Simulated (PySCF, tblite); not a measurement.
**C₆H₅BrN₂: geometry, infrared bands and NMR shifts**

What infrared bands and NMR shifts should C₆H₅BrN₂ (`CC#Cc1c[nH]nc1Br`) show?

Computed with tblite 0.8.0 and PySCF 2.14.0, with density-fitted response routines of our own, on a single molecule in the gas phase. Atoms are numbered from 0 throughout.

## Step 1: Starting geometry

14 atoms, charge 0, multiplicity 1; geometry from: force field or distance geometry start.

Bonds of the start (Å): C0–C1 1.47, C1–C2 1.19, C2–C3 1.43, C3–C4 1.38, C4–N5 1.37, N5–N6 1.34, N6–C7 1.34, C7–Br8 1.89, C7–C3 1.40, C0–H9 1.09, C0–H10 1.09, C0–H11 1.09, C4–H12 1.08, N5–H13 1.01.

## Step 2: Geometry optimisation with GFN2-xTB

The job: settings as JSON, then the geometry in Å.

```
{"job": {"kind": "relax", "xc": "GFN2-xTB", "basis": "xTB"}, "charge": 0, "multiplicity": 1}
C      3.246500     0.305700     0.016800
C      1.778500     0.165000    -0.008600
C      0.598300     0.031900    -0.011900
C     -0.826500    -0.106900    -0.044900
C     -1.719700     0.654500     0.678600
N     -2.962900     0.173300     0.357800
N     -2.933600    -0.854900    -0.504700
C     -1.624600    -1.025100    -0.735500
Br    -0.972900    -2.365200    -1.896300
H      3.517700     1.332000     0.280200
H      3.660900     0.073100    -0.964300
H      3.685500    -0.367500     0.754700
H     -1.592600     1.486300     1.361900
H     -3.855100     0.497400     0.693900
```

The run is started by

```
$ OMP_NUM_THREADS=1 python probes_run.py task.json out
```

The driver reads the jobs from task.json and runs them one after another.

**Question.** This job is followed by: GFN2-xTB harmonic vibrations, gas phase; GIAO PBE0/pcSseg-1 NMR shielding, non-relativistic, gas phase. Predict these results of the whole session: strongest single infrared mode (GFN2-xTB); zero-point energy (GFN2-xTB); 13C shifts against TMS (PBE0/pcSseg-1); 1H shifts against TMS (PBE0/pcSseg-1, means over atoms taken as alike); 15N shifts against NH3 (PBE0/pcSseg-1); 79Br shifts against HBr (PBE0/pcSseg-1).

As calculated:

| quantity | value |
| --- | --- |
| strongest single infrared mode (GFN2-xTB) | 1324 cm⁻¹, 72 km/mol |
| zero-point energy (GFN2-xTB) | 60.0 kcal/mol |
| 13C shifts against TMS (PBE0/pcSseg-1) | 153.7, 135.5, 112.8, 101.2, 75.4, 5.8 ppm |
| 1H shifts against TMS (PBE0/pcSseg-1, means over atoms taken as alike) | 9.27, 7.42, 2.32 ppm |
| 15N shifts against NH3 (PBE0/pcSseg-1) | 339.8, 217.0 ppm |
| 79Br shifts against HBr (PBE0/pcSseg-1) | 458 ppm |

Over 40 steps the energy fell by 0.112 eV; of the close pairs, C0–C1 changed most, 1.475 to 1.442 Å. No mode is imaginary among the 36: a minimum at this level. The strongest single mode, at 1324 cm⁻¹, moves mainly C3 and C7. Unscaled tight-binding wavenumbers are off by several per cent, some by more. Its intensities can rank the bands wrongly. C7 stands next to heavy halogen, whose spin-orbit shielding this run leaves out, so the computed shift lies too far downfield, most of all for carbon beside Br or I. At PBE0/pcSseg-1: Shielding is most anisotropic at Br8 (span 1350 ppm, paramagnetic term -957 ppm). NICS(1)zz of -27 ppm above the planar ring from C3 marks a diatropic (aromatic) ring current. Spin-orbit coupling is left out, which matters for shieldings and couplings at and beside the heavy atoms.

Wall times with 14 atoms in the input: PBE0/pcSseg-1 NMR shielding in PySCF, 33 s, on one thread of Arm Neoverse V1. The hosts were shared with other jobs.
